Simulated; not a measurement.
# PbS: band gap under strain, part 2 of 2

Plane waves, PAW. The steps go on from the part before.

## 7. +1.9 % biaxial strain in x and y, free along z: HSE06

input.yaml

```yaml
crystal:
  lattice:
    - [0.0, 3.0424965216, 2.9737751618]
    - [3.0424965216, 0.0, 2.9737751618]
    - [3.0424965216, 3.0424965216, 0.0]
  atoms:
    - { symbol: Pb, position: [0.0, 0.0, 0.0] }
    - { symbol: S, position: [0.5, 0.5, 0.5] }
kpoints:
  mp_grid: { grid: [6, 6, 6] }
  band_path:
    path:
      - [0.0, 0.0, 0.0]
      - [0.5, 0.0, 0.5]
      - [0.625, 0.25, 0.625]
      - [0.375, 0.375, 0.75]
      - [0.5, 0.5, 0.5]
      - [0.5, 0.25, 0.75]
    npoints: 1
hamiltonian:
  xc: hse06
scf:
  occupations: { method: fixed }
  n_extra_bands: 4
output:
  forces: true
  stress: true
  eigenvalues: true
```

Started as:

```sh
$ dft run input.yaml --threads 4 --pin off --max-ram 3686MiB --backend cpu --events-out ev --progress --plain --runs-dir out
```

The log of the run, shortened:

```text
Warning: output.stress: scf.convergence.dr2_threshold = 1e-7 eV (the SCF's general default) is looser than the 2e-10 eV advised for a printed stress (1e-10 eV for each atom of the cell: 2). What an SCF threshold leaves in a stress goes as its square root, and in the free energy as the [...]
Warning: output.stress: scf.exx.energy_threshold = 1e-6 eV is looser than the 2e-8 eV advised for a stress under a hybrid functional (1e-8 eV for each atom of the cell: 2). Every SCF of the exchange loop can meet its threshold on dr2 while the loop round them stops early: no threshold on [...]
Warning: RAYON_NUM_THREADS=4 ignored (pool sized by the plan → 4); use --threads N
scf.n_extra_bands = 4 over 10 filled bands (N_el = 20.0): the run solves 14 bands
[...]
Pseudopotentials: kind: paw
Pseudopotential: Pb, paw, valence charge 14, recommended cutoff 420 eV (normal), Pb.paw
Pseudopotential: S, paw, valence charge 6, recommended cutoff 420 eV (normal), S.paw
Functional definition: HSE06
[...]
davidson cushion auto → on  (no smearing: the cushion is to keep the highest requested band from converging to the state above it; pin scf.eigensolver.cushion to override)
[...]
SCF iter   3: F=-12813.672133 eV  HF=-12813.672133 eV  |F-HF|=2.89e-9  |Δ(HF+E_count)|=   9.43e-8  Δρ=3.02e-6  dr2=3.84e-9  ethr=1.45e-10  ⟨swp⟩=4.2  Hψ=1449  notcnv=0
[...]
hybrid outer 2: dexx = +7.952e-8 eV, tail = 1.17e-8 eV, Δε = 2.23e-3 eV (about 9.78e-5 eV left of the loop's levels)
NSCF: frozen V_eff on 6 k-points
hybrid SCF converged: 2 outer / 9 inner (+3 warm-up), last move |dexx| = 7.95e-8 eV, tail = 1.17e-8 eV
Stability not checked: this state was not tested for a lower state beside it, because the functional holds exact exchange (a hybrid, or Hartree-Fock), whose exchange loop this test does not read (fock_operator; see scf.lower_state_search)
Free energy (F): -12813.672133 eV
Frozen-core exchange: fock
[...]
E sigma→0 (E₀):  -12813.672133 eV
Fermi energy:    7.284285 eV
[...]
--- Forces (eV/Å), atoms counted from 1 ---
  atom   1  Pb    -0.00000000     0.00000000     0.00000000
  atom   2  S      0.00000000     0.00000000     0.00000000
[...]
--- Stress (GPa, compression-positive) ---
       -2.592666       0.000000       0.000000
        0.000000      -2.592666       0.000000
        0.000000       0.000000      -0.216667
  P = ⅓ Tr σ = -1.8007 GPa (-18.007 kbar)
--- Band table (eV; the first three rows and the last of 30) ---
  k-point 0: bands = ["-11.2027", "-11.2013", "-11.1955", "-11.1955", "-11.1876", "-7.3072", "0.8306", "4.9267", "5.1314", "5.1314", "13.0401", "13.0401", "13.5618", "14.8355"]
[...]
```

It took 68 s on 4 threads of an Arm CPU, shared host; peak memory 1.6 GiB.

HSE06 gives a direct gap of 0.99 eV at L.

## 8. -1.5 % equal strain in all directions: PBE

The symmetry is Fm-3m (No. 225, cubic); a = 5.882 Å in the conventional setting, 25.44 Å³ an atom. Near Pb stand 6 S at 2.94 Å; near S stand 6 Pb at 2.94 Å.

input.yaml

```yaml
crystal:
  lattice:
    - [0.0, 2.9412293325, 2.9412293325]
    - [2.9412293325, 0.0, 2.9412293325]
    - [2.9412293325, 2.9412293325, 0.0]
  atoms:
    - { symbol: Pb, position: [0.0, 0.0, 0.0] }
    - { symbol: S, position: [0.5, 0.5, 0.5] }
kpoints:
  mp_grid: { grid: [8, 8, 8] }
  band_path:
    path:
      - [0.0, 0.0, 0.0]
      - [0.5, 0.0, 0.5]
      - [0.625, 0.25, 0.625]
      - [0.375, 0.375, 0.75]
      - [0.5, 0.5, 0.5]
      - [0.5, 0.25, 0.75]
    npoints: 1
hamiltonian:
  xc: pbe
scf:
  occupations: { method: fermi_dirac, width: 0.02 }
  n_extra_bands: 4
output:
  forces: true
  stress: true
  eigenvalues: true
  write_density: true
  write_potential: true
  elf: true
  volumetric_format: npy
```

Started as:

```sh
$ dft run input.yaml --threads 4 --pin off --max-ram 3686MiB --backend cpu --events-out ev --progress --plain --runs-dir out
```

The log of the run, shortened:

```text
Warning: RAYON_NUM_THREADS=4 ignored (pool sized by the plan → 4); use --threads N
scf.n_extra_bands = 4 over 10 filled bands (N_el = 20.0): the run solves 14 bands
[...]
Pseudopotentials: kind: paw
Pseudopotential: Pb, paw, valence charge 14, recommended cutoff 420 eV (normal), Pb.paw
Pseudopotential: S, paw, valence charge 6, recommended cutoff 420 eV (normal), S.paw
Functional definition: PBE
[...]
Crystal: 2 atoms, lattice volume = 50.888 Å³
Basis set: ecut = 420 eV, 965 PW (Γ), exchange–correlation on 60×60×60 points (8 copies of the dense FFT grid, shifted against one another)
Bands: 14, of which v1, the nominal top of the filled ones, is band 10 counted from 1 (9 counted from 0)
Symmetry: 48 space group operations
Space group: Fm-3m (ITA 225), of the structure as read, at distance tolerance 3.7e-5 Å
k-points: 29 of 512
[...]
SCF iter   1: F=—  HF=-12809.534628 eV  |F-HF|=—  |Δ(HF+E_count)|=         —  Δρ=8.52e-4  dr2=5.16e-4  ethr=1.77e-3  ⟨swp⟩=6.5  Hψ=2505  notcnv=0
[...]
SCF iter   6: F=-12809.533410 eV  HF=-12809.533410 eV  |F-HF|=6.18e-11  |Δ(HF+E_count)|=   7.87e-9  Δρ=5.62e-7  dr2=1.22e-10  ethr=1.29e-10  ⟨swp⟩=6.2  Hψ=2447  notcnv=0
[...]
NSCF: frozen V_eff on 6 k-points
SCF converged after 6 iterations
Free energy (F): -12809.533410 eV
[...]
E sigma→0 (E₀):  -12809.533407 eV
Entropy (-TS):   -0.000007 eV (-0.003 meV/atom)
Fermi energy:    9.015723 eV
[...]
--- Forces (eV/Å), atoms counted from 1 ---
  atom   1  Pb    -0.00000000    -0.00000000     0.00000000
  atom   2  S      0.00000000    -0.00000000     0.00000000
[...]
--- Stress (GPa, compression-positive) ---
        3.863079      -0.000000       0.000000
        0.000000       3.863079      -0.000000
       -0.000000      -0.000000       3.863079
  P = ⅓ Tr σ = 3.8631 GPa (38.631 kbar)
--- Band table (eV; the first three rows and the last of 29) ---
  k-point 0: bands = ["-8.0251", "-8.0251", "-8.0251", "-8.0099", "-8.0099", "-4.9792", "2.8686", "6.5465", "6.5465", "6.5465", "14.1386", "14.1386", "14.1386", "15.4808"]
[...]
```

Wall time 1.3 s (4 threads of an Arm CPU, shared host); peak memory 0.32 GiB.

Gap with PBE: 0.26 eV, direct (L).

Near the gap, in eV above the top of the last filled band v; c is the band after it:

```
point    v−1      v     c   c+1
    Γ  -2.34  -2.34  5.25  5.25
    X  -3.65  -3.65  3.70  5.62
    U  -3.13  -2.62  3.28  4.12
    K  -3.13  -2.62  3.28  4.12
    L  -1.93   0.00  0.26  1.87
    W  -4.66  -1.11  2.14  4.62
```

## 9. -1.5 % equal strain in all directions: r2SCAN

Edit input.yaml of step 8 so:

```diff
@@ -20,5 +20,5 @@
 hamiltonian:
-  xc: pbe
+  xc: r2scan
 scf:
-  occupations: { method: fermi_dirac, width: 0.02 }
+  occupations: { method: fixed }
   n_extra_bands: 4
@@ -28,5 +28 @@
   eigenvalues: true
-  write_density: true
-  write_potential: true
-  elf: true
-  volumetric_format: npy
```

Started as:

```sh
$ dft run input.yaml --threads 4 --pin off --max-ram 3686MiB --backend cpu --events-out ev --progress --plain --runs-dir out
```

The log of the run, shortened:

```text
Warning: RAYON_NUM_THREADS=4 ignored (pool sized by the plan → 4); use --threads N
scf.n_extra_bands = 4 over 10 filled bands (N_el = 20.0): the run solves 14 bands
[...]
Pseudopotentials: kind: paw
Pseudopotential: Pb, paw, valence charge 14, recommended cutoff 500 eV (meta_gga), Pb.paw
Pseudopotential: S, paw, valence charge 6, recommended cutoff 500 eV (meta_gga), S.paw
Functional definition: r2SCAN
[...]
Crystal: 2 atoms, lattice volume = 50.888 Å³
Basis set: ecut = 500 eV, 1291 PW (Γ), exchange–correlation on 128×128×128 points (64 copies of the dense FFT grid, shifted against one another)
Bands: 14, of which v1, the nominal top of the filled ones, is band 10 counted from 1 (9 counted from 0)
Symmetry: 48 space group operations
Space group: Fm-3m (ITA 225), of the structure as read, at distance tolerance 3.7e-5 Å
k-points: 29 of 512
[...]
SCF iter   1: F=—  HF=-12827.973037 eV  |F-HF|=—  |Δ(HF+E_count)|=         —  Δρ=6.24e-3  dr2=1.34e-2  dr2_τ=3.03e-3  ethr=1.77e-3  ⟨swp⟩=4.9  Hψ=2041  notcnv=0  defer=47
[...]
SCF iter   6: F=-12827.980901 eV  HF=-12827.980901 eV  |F-HF|=3.97e-8  |Δ(HF+E_count)|=   5.80e-7  Δρ=9.42e-6  dr2=7.87e-8  dr2_τ=2.75e-9  ethr=5.00e-10  ⟨swp⟩=7.9  Hψ=2563  notcnv=0
[...]
NSCF: frozen V_eff on 6 k-points
SCF converged after 6 iterations
Free energy (F): -12827.980901 eV
[...]
E sigma→0 (E₀):  -12827.980901 eV
Fermi energy:    8.785521 eV
[...]
--- Forces (eV/Å), atoms counted from 1 ---
  atom   1  Pb    -0.00000000     0.00000000    -0.00000000
  atom   2  S      0.00000000    -0.00000000     0.00000000
[...]
--- Stress (GPa, compression-positive) ---
        2.972626      -0.000000       0.000000
        0.000000       2.972626      -0.000000
       -0.000000      -0.000000       2.972626
  P = ⅓ Tr σ = 2.9726 GPa (29.726 kbar)
--- Band table (eV; the first three rows and the last of 29) ---
  k-point 0: bands = ["-8.8121", "-8.8121", "-8.8121", "-8.7921", "-8.7921", "-5.7214", "2.6976", "6.2620", "6.2620", "6.2620", "14.3695", "14.3695", "14.3695", "15.7650"]
[...]
```

Run time: 2.6 s. Hardware: 4 threads of an Arm CPU, shared host; peak memory 0.47 GiB.

Gap with r2SCAN: 0.51 eV, direct (L).

Stress along x, y, z: 2.97, 2.97, 2.97 GPa (compression positive).

## 10. -1.5 % equal strain in all directions: HSE06

Edit input.yaml of step 9 so:

```diff
@@ -9,3 +9,3 @@
 kpoints:
-  mp_grid: { grid: [8, 8, 8] }
+  mp_grid: { grid: [6, 6, 6] }
   band_path:
@@ -20,3 +20,3 @@
 hamiltonian:
-  xc: r2scan
+  xc: hse06
 scf:
```

Started as:

```sh
$ dft run input.yaml --threads 4 --pin off --max-ram 3686MiB --backend cpu --events-out ev --progress --plain --runs-dir out
```

The log of the run, shortened:

```text
Warning: output.stress: scf.convergence.dr2_threshold = 1e-7 eV (the SCF's general default) is looser than the 2e-10 eV advised for a printed stress (1e-10 eV for each atom of the cell: 2). What an SCF threshold leaves in a stress goes as its square root, and in the free energy as the [...]
Warning: output.stress: scf.exx.energy_threshold = 1e-6 eV is looser than the 2e-8 eV advised for a stress under a hybrid functional (1e-8 eV for each atom of the cell: 2). Every SCF of the exchange loop can meet its threshold on dr2 while the loop round them stops early: no threshold on [...]
Warning: RAYON_NUM_THREADS=4 ignored (pool sized by the plan → 4); use --threads N
scf.n_extra_bands = 4 over 10 filled bands (N_el = 20.0): the run solves 14 bands
[...]
Pseudopotentials: kind: paw
Pseudopotential: Pb, paw, valence charge 14, recommended cutoff 420 eV (normal), Pb.paw
Pseudopotential: S, paw, valence charge 6, recommended cutoff 420 eV (normal), S.paw
Functional definition: HSE06
[...]
davidson cushion auto → on  (no smearing: the cushion is to keep the highest requested band from converging to the state above it; pin scf.eigensolver.cushion to override)
[...]
SCF iter   3: F=-12813.671318 eV  HF=-12813.671318 eV  |F-HF|=4.98e-9  |Δ(HF+E_count)|=   9.19e-8  Δρ=4.40e-6  dr2=6.95e-9  ethr=5.67e-11  ⟨swp⟩=4.9  Hψ=872  notcnv=0
[...]
hybrid outer 2: dexx = +7.839e-8 eV, tail = 1.97e-8 eV, Δε = 2.63e-3 eV (about 1.53e-4 eV left of the loop's levels)
NSCF: frozen V_eff on 6 k-points
hybrid SCF converged: 2 outer / 9 inner (+3 warm-up), last move |dexx| = 7.84e-8 eV, tail = 1.97e-8 eV
Stability not checked: this state was not tested for a lower state beside it, because the functional holds exact exchange (a hybrid, or Hartree-Fock), whose exchange loop this test does not read (fock_operator; see scf.lower_state_search)
Free energy (F): -12813.671318 eV
Frozen-core exchange: fock
[...]
E sigma→0 (E₀):  -12813.671318 eV
Fermi energy:    8.625108 eV
[...]
--- Forces (eV/Å), atoms counted from 1 ---
  atom   1  Pb    -0.00000000    -0.00000000    -0.00000000
  atom   2  S      0.00000000     0.00000000     0.00000000
[...]
--- Stress (GPa, compression-positive) ---
        2.720351      -0.000000      -0.000000
       -0.000000       2.720351       0.000000
        0.000000      -0.000000       2.720351
  P = ⅓ Tr σ = 2.7204 GPa (27.204 kbar)
--- Band table (eV; the first three rows and the last of 16) ---
  k-point 0: bands = ["-10.0794", "-10.0794", "-10.0787", "-10.0787", "-10.0787", "-6.8252", "2.2141", "5.8784", "5.8784", "5.8784", "14.6873", "14.6873", "14.6873", "15.9146"]
[...]
```

Run time: 61 s. Hardware: 4 threads of an Arm CPU, shared host; peak memory 1.5 GiB.

HSE06 gives a direct gap of 0.67 eV at L.

## 11. What strain did

This closing draws on all 2 parts.

Least gap in eV (negative: overlap):

| state | PBE | r2SCAN | HSE06 |
| --- | --- | --- | --- |
| -5.9 % shear in the xy plane | 0.15 | 0.39 | 0.56 |
| +1.9 % biaxial strain in x and y, free along z | 0.53 | 0.79 | 0.99 |
| -1.5 % equal strain in all directions | 0.26 | 0.51 | 0.67 |

Where both were run, the HSE06 gap lies +0.41 to +0.46 eV from PBE's, each on its own k points. In PBE the gap is least under -5.9 % shear in the xy plane (0.15 eV) and largest under +1.9 % biaxial strain in x and y, free along z (0.53 eV). Spin-orbit coupling is left out of the table, though the cell holds Pb (Z = 82); in an element this heavy it can shift bands and gaps by tenths of an eV.
